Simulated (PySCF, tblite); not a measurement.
# C₅H₉GeNO: geometry, infrared bands and NMR shifts

Wanted: the infrared bands and NMR shifts of C₅H₉GeNO (`N#C[C@H]1C[CH2][GeH2][O]C1`), by calculation.

Computed with tblite 0.8.0 and PySCF 2.14.0, with density-fitted response routines of our own, on a single molecule in the gas phase. Atoms are numbered from 0 throughout.

## Step 1: The molecule as given

17 atoms, charge 0, multiplicity 1; geometry from: force field or distance geometry start.

Bonds of the start (Å): N0–C1 1.17, C1–C2 1.46, C2–C3 1.53, C3–C4 1.53, C4–Ge5 1.94, Ge5–O6 1.81, O6–C7 1.42, C7–C2 1.56, C2–H8 1.11, C3–H9 1.12, C3–H10 1.12, C4–H11 1.12, C4–H12 1.11, Ge5–H13 1.55, Ge5–H14 1.54, C7–H15 1.10, C7–H16 1.11.

## Step 2: Relaxing the molecule with GFN2-xTB

The job: settings as JSON, then the geometry in Å.

```
{"job": {"kind": "relax", "xc": "GFN2-xTB", "basis": "xTB"}, "charge": 0, "multiplicity": 1}
N      3.577200     0.565400     0.517800
C      2.482600     0.394700     0.136100
C      1.122100     0.159900    -0.325200
C      0.476100    -0.974300     0.480600
C     -0.905500    -1.372800    -0.029900
Ge    -1.998200     0.225000    -0.208000
O     -0.896500     1.442900    -0.957600
C      0.305000     1.480400    -0.201600
H      1.174500    -0.135500    -1.397800
H      0.384800    -0.682600     1.561700
H      1.127100    -1.883100     0.443500
H     -0.810400    -1.848000    -1.035400
H     -1.398700    -2.084700     0.667100
H     -2.435300     0.712200     1.194000
H     -3.216700    -0.034300    -1.119900
H      0.905200     2.313700    -0.599700
H      0.099900     1.733100     0.864400
```

Started as:

```bash
OMP_NUM_THREADS=1 python probes_run.py task.json out
```

One launch serves the whole session: the jobs run in the order shown.

Output:

```text
step      E/eV     max force
  0    -657.80832    3.441
  1    -657.61904   11.090
  2    -657.94506    0.712
  3    -657.96680    0.398
  4    -658.00225    0.363
  5    -658.00960    0.336
  6    -658.03112    0.383
  7    -658.04257    0.395
  8    -658.05695    0.295
  9    -658.06337    0.179
 10    -658.06764    0.150
 11    -658.07087    0.171
 12    -658.07430    0.179
 13    -658.07649    0.119
 14    -658.07800    0.116
 15    -658.07936    0.107
 16    -658.08086    0.109
 17    -658.08238    0.087
 18    -658.08373    0.079
 19    -658.08505    0.090
 20    -658.08654    0.094
 21    -658.08813    0.105
 22    -658.08960    0.095
 23    -658.09097    0.091
 24    -658.09250    0.137
 25    -658.09418    0.134
 26    -658.09557    0.070
 27    -658.09641    0.071
 28    -658.09699    0.063
 29    -658.09759    0.085
 30    -658.09828    0.075
 31    -658.09888    0.058
 32    -658.09925    0.039
 33    -658.09948    0.033
 34    -658.09968    0.030
 35    -658.09984    0.025
 36    -658.09996    0.025
 37    -658.10007    0.022
 38    -658.10019    0.028
 39    -658.10034    0.035
 40    -658.10048    0.030
 41    -658.10060    0.026
 42    -658.10072    0.028
 43    -658.10084    0.027
 44    -658.10096    0.025
 45    -658.10106    0.022
 46    -658.10114    0.022
 47    -658.10122    0.024
 48    -658.10131    0.023
 49    -658.10140    0.021
 50    -658.10147    0.019
 51    -658.10151    0.015
 52    -658.10154    0.012
 53    -658.10157    0.010
 54    -658.10159    0.011
 55    -658.10160    0.012
 56    -658.10162    0.011
 57    -658.10163    0.011
 58    -658.10165    0.013
 59    -658.10167    0.012
 60    -658.10168    0.010
 61    -658.10170    0.009
```

Relaxation path: (not every step is listed) (the energy doesn't fall at every step)

```tsv
step	energy from step 0 (eV)	largest force (eV/Å)
0	0.0000	3.4414
1	0.1893	11.0900
2	-0.1367	0.7120
3	-0.1585	0.3980
4	-0.1939	0.3627
5	-0.2013	0.3356
6	-0.2228	0.3828
7	-0.2342	0.3946
8	-0.2486	0.2952
12	-0.2660	0.1790
16	-0.2725	0.1094
20	-0.2782	0.0937
24	-0.2842	0.1372
28	-0.2887	0.0629
32	-0.2909	0.0390
36	-0.2916	0.0250
40	-0.2922	0.0305
44	-0.2926	0.0253
48	-0.2930	0.0232
52	-0.2932	0.0117
56	-0.2933	0.0112
57	-0.2933	0.0114
58	-0.2933	0.0127
59	-0.2934	0.0124
60	-0.2934	0.0100
61	-0.2934	0.0095
```

Close pairs (by a distance rule), those that changed most:

```tsv
bond	before (Å)	after (Å)	change (Å)
Ge5–H14	1.544	1.497	-0.047
C4–Ge5	1.944	1.988	+0.044
Ge5–O6	1.805	1.771	-0.035
Ge5–H13	1.547	1.517	-0.031
N0–C1	1.172	1.143	-0.029
C3–H9	1.123	1.095	-0.028
C4–H11	1.116	1.092	-0.024
C3–H10	1.119	1.095	-0.024
```

The final coordinates are the input of the step that follows.

## Step 3: Vibrational analysis with GFN2-xTB

The job: settings as JSON, then the geometry in Å.

```
{"job": {"kind": "ir", "xc": "GFN2-xTB", "basis": "xTB"}, "charge": 0, "multiplicity": 1}
N      3.547474     0.505325     0.431581
C      2.467232     0.355925     0.088849
C      1.097891     0.156052    -0.317727
C      0.465782    -0.956489     0.535252
C     -0.874788    -1.415497    -0.037733
Ge    -2.075101     0.163967    -0.167075
O     -0.961282     1.425975    -0.716447
C      0.337975     1.489458    -0.191277
H      1.089704    -0.146229    -1.372756
H      0.328347    -0.581428     1.554876
H      1.156237    -1.804362     0.586487
H     -0.724423    -1.838742    -1.033379
H     -1.292792    -2.199040     0.592576
H     -2.645258     0.578186     1.175874
H     -3.110544     0.223475    -1.246704
H      0.865796     2.266312    -0.757180
H      0.320750     1.789142     0.864874
```

Output:

```text
mode    cm-1     km/mol
  1      71.1      1.80
  2     129.4      7.31
  3     167.8     11.20
  4     179.7      1.84
  5     214.0      8.33
  6     330.1      5.13
  7     366.8      1.06
  8     418.5     34.12
  9     477.3     37.67
 10     487.3     67.64
 11     533.5     26.22
 12     540.9      9.65
 13     569.7     28.22
 14     610.6     27.09
 15     662.8    171.35
 16     757.7     90.66
 17     796.4    211.28
 18     883.4     14.13
 19     904.3      9.20
 20     991.3     15.67
 21    1024.0      8.75
 22    1049.0      3.87
 23    1072.6    128.35
 24    1089.1      1.45
 25    1144.2      1.75
 26    1164.6      0.90
 27    1229.1     16.63
 28    1241.4      5.62
 29    1269.6      0.39
 30    1278.4      0.75
 31    1327.3      4.50
 32    1352.0     21.30
 33    1448.0      2.36
 34    1480.4      0.33
 35    1490.0      3.32
 36    1873.8    343.45
 37    2026.9    412.88
 38    2409.5    219.07
 39    2883.9     38.13
 40    2911.8     22.47
 41    2925.9     44.59
 42    2938.2     35.80
 43    2953.6     25.83
 44    2954.2     56.33
 45    2991.4     26.09
```

Hardware: 1 thread of Intel Xeon at 2.50GHz, shared host.

The strongest bands and the atoms that carry them (share of the mass-weighted mode):

```tsv
cm⁻¹	km/mol	atoms
487	67.6	O6 51 %, C1 19 %, Ge5 12 %
663	171.3	H14 42 %, H13 37 %
758	90.7	H12 27 %, C4 24 %, H11 18 %, H13 10 %
796	211.3	H14 48 %, H13 47 %
1073	128.3	C7 45 %, O6 39 %
1874	343.4	H13 94 %
2027	412.9	H14 94 %
2410	219.1	C1 60 %, N0 39 %
```

## Step 4: Nuclear shieldings: PBE0/pcSseg-1

Same as in step 3 but for these lines:

```diff
@@ -1,2 +1,2 @@
-{"job": {"kind": "ir", "xc": "GFN2-xTB", "basis": "xTB"}, "charge": 0, "multiplicity": 1}
+{"job": {"kind": "nmr", "xc": "PBE0", "basis": "pcSseg-1"}, "charge": 0, "multiplicity": 1}
 N      3.547474     0.505325     0.431581
```

Level: GIAO PBE0/pcSseg-1 NMR shielding, non-relativistic, gas phase.

Output:

```text
coarse grid: 65864 points
cycle   1  E = -2401.8565929772  dE =  4.406e-01  |g| = 1.160e+00  |ddm| = 3.892e+00
cycle   2  E = -2401.5096634070  dE =  3.469e-01  |g| = 1.750e+00  |ddm| = 2.171e+00
cycle   3  E = -2401.9979349808  dE = -4.883e-01  |g| = 3.577e-01  |ddm| = 1.687e+00
cycle   4  E = -2402.0197564882  dE = -2.182e-02  |g| = 1.255e-01  |ddm| = 3.050e-01
cycle   5  E = -2402.0220760309  dE = -2.320e-03  |g| = 5.879e-02  |ddm| = 1.233e-01
cycle   6  E = -2402.0227366640  dE = -6.606e-04  |g| = 7.285e-03  |ddm| = 4.608e-02
cycle   7  E = -2402.0227455112  dE = -8.847e-06  |g| = 2.235e-03  |ddm| = 7.756e-03
final grid: 139632 points
cycle   8  E = -2402.0227331091  dE =  6.950e-07  |g| = 2.862e-03  |ddm| = 4.945e-03
cycle   9  E = -2402.0227313758  dE =  1.733e-06  |g| = 3.950e-03  |ddm| = 5.847e-03
cycle  10  E = -2402.0227350585  dE = -3.683e-06  |g| = 4.017e-04  |ddm| = 3.365e-03
cycle  11  E = -2402.0227350895  dE = -3.101e-08  |g| = 8.947e-05  |ddm| = 3.794e-04
cycle  12  E = -2402.0227350912  dE = -1.688e-09  |g| = 2.310e-05  |ddm| = 7.106e-05
cycle  13  E = -2402.0227350913  dE = -1.119e-10  |g| = 4.035e-06  |ddm| = 2.047e-05
converged SCF energy = -2402.0227350913

GIAO shielding tensors (ppm)
atom      isotropic    diamagn.    paramagn.     s11        s22        s33       span
  0 N      -33.410     340.479    -373.889   -200.774   -189.167    289.710    490.485
  1 C       62.344     259.248    -196.904    -59.919    -49.368    296.320    356.239
  2 C      154.654     249.570     -94.917    143.748    151.969    168.244     24.496
  3 C      153.918     247.556     -93.638    146.876    148.364    166.514     19.638
  4 C      170.605     250.080     -79.474    162.900    167.178    181.739     18.839
  5 Ge    1361.852    2755.046   -1393.194   1273.537   1322.087   1489.931    216.394
  6 O      315.351     400.590     -85.239    232.631    347.771    365.652    133.021
  7 C      112.932     240.847    -127.915     89.871    102.630    146.295     56.424
  8 H       29.360      30.377      -1.018     25.375     29.502     33.202      7.826
  9 H       29.797      31.476      -1.679     26.652     28.784     33.956      7.303
 10 H       29.116      30.458      -1.343     23.419     28.564     35.363     11.944
 11 H       30.363      30.367      -0.004     26.060     28.377     36.651     10.592
 12 H       30.576      29.431       1.145     25.617     27.607     38.504     12.887
 13 H       26.534      28.263      -1.728     20.457     21.385     37.761     17.304
 14 H       26.847      28.077      -1.230     20.078     21.607     38.856     18.778
 15 H       27.153      28.159      -1.006     21.601     27.550     32.309     10.708
 16 H       27.808      29.602      -1.794     23.371     27.361     32.692      9.321
```

It took 2.4 min on 1 thread of Intel Xeon at 2.50GHz, shared host; peak memory 0.85 GiB.

The references, computed at this level on geometries of the same kind, shield at (ppm): ¹H TMS 31.72, ¹³C TMS 186.9, ¹⁵N NH3 267.7, ¹⁷O H2O 336.1, ⁷³Ge GeMe4 1331. Their shielding less the atom's gives the shift. The references are single molecules in the gas phase, so shifts against H2O, NH3, PH3, H3PO4 or CFCl3 are not on the usual liquid scales and can be off by tens of ppm.

```tsv
atoms	environment	σ (ppm)	δ (ppm)
C1	nitrile carbon	62.3	124.6
C7	sp3 CH2 bonded to O	112.9	74.0
C3	sp3 CH2 in a ring	153.9	33.0
C2	sp3 CH α to a nitrile	154.7	32.3
C4	sp3 CH2 bonded to Ge	170.6	16.3
H13	hydrogen on a germanium bonded to C, O, in a 6-membered ring	26.53	5.18
H14	hydrogen on a germanium bonded to C, O, in a 6-membered ring	26.85	4.87
H15	hydrogen on an sp3 CH2 bonded to O	27.15	4.56
H16	hydrogen on an sp3 CH2 bonded to O	27.81	3.91
H10	hydrogen on an sp3 CH2 in a ring	29.12	2.60
H8	hydrogen on an sp3 CH α to a nitrile	29.36	2.36
H9	hydrogen on an sp3 CH2 in a ring	29.80	1.92
H11	hydrogen on an sp3 CH2 bonded to Ge	30.36	1.35
H12	hydrogen on an sp3 CH2 bonded to Ge	30.58	1.14
N0	nitrile nitrogen	-33.4	301.1
Ge5	germanium bonded to C, O, 2 H, in a 6-membered ring	1362	-31
O6	oxygen bonded to C, Ge, in a 6-membered ring	315.4	20.7
```

The run also stored atomic charges by several schemes (e):

```tsv
atoms	Mulliken	IAO	Hirshfeld	ESP fit
N0	-0.24	-0.25	-0.23	-0.43
C1	0.13	0.14	0.09	0.20
C2	-0.37	-0.17	-0.01	0.07
C3	-0.18	-0.24	-0.06	-0.04
C4	-0.47	-0.51	-0.15	-0.43
Ge5	0.67	0.85	0.42	0.52
O6	-0.71	-0.62	-0.25	-0.45
C7	0.20	-0.04	0.00	0.01
```

Mayer bond orders: N0–C1 3.07, C1–C2 0.99, C2–C3 0.97, C3–C4 1.03, C4–Ge5 0.92, Ge5–O6 0.81, O6–C7 0.93, C7–C2 0.98.

Ring of atoms C2, C3, C4, Ge5, O6, C7: NICS(0) -2.3, NICS(1) -1.7, NICS(1)zz 4.5 ppm (means of both faces).

## Step 5: What came out

```
                                 quantity                                                     value
strongest single infrared mode (GFN2-xTB)                                     2027 cm⁻¹, 413 km/mol
             zero-point energy (GFN2-xTB)                                             79.5 kcal/mol
   ¹³C shifts against TMS (PBE0/pcSseg-1)                         124.6, 74.0, 33.0, 32.3, 16.3 ppm
    ¹H shifts against TMS (PBE0/pcSseg-1)  5.18, 4.87, 4.56, 3.91, 2.60, 2.36, 1.92, 1.35, 1.14 ppm
   ¹⁵N shifts against NH3 (PBE0/pcSseg-1)                                                 301.1 ppm
⁷³Ge shifts against GeMe4 (PBE0/pcSseg-1)                                                   -31 ppm
   ¹⁷O shifts against H2O (PBE0/pcSseg-1)                                                  20.7 ppm
```

What this shows: Relaxing lowered the energy by 0.293 eV in 61 steps; the close pair that moved most is Ge5–H14, from 1.544 to 1.497 Å. No mode is imaginary among the 45: a minimum at this level. The strongest single mode, at 2027 cm⁻¹, moves mainly H14. GFN2-xTB is a fitted tight-binding method: band positions and strengths are rough. Its intensities can rank the bands wrongly. The most deshielded carbon is C1 (nitrile carbon), at 124.6 ppm: this is the usual window of a C≡N carbon, which has no attached hydrogen. At PBE0/pcSseg-1: The widest tensor belongs to N0: span 490 ppm, with a paramagnetic part of -374 ppm. Spin-orbit coupling is left out, which matters for shieldings and couplings at and beside the heavy atoms.
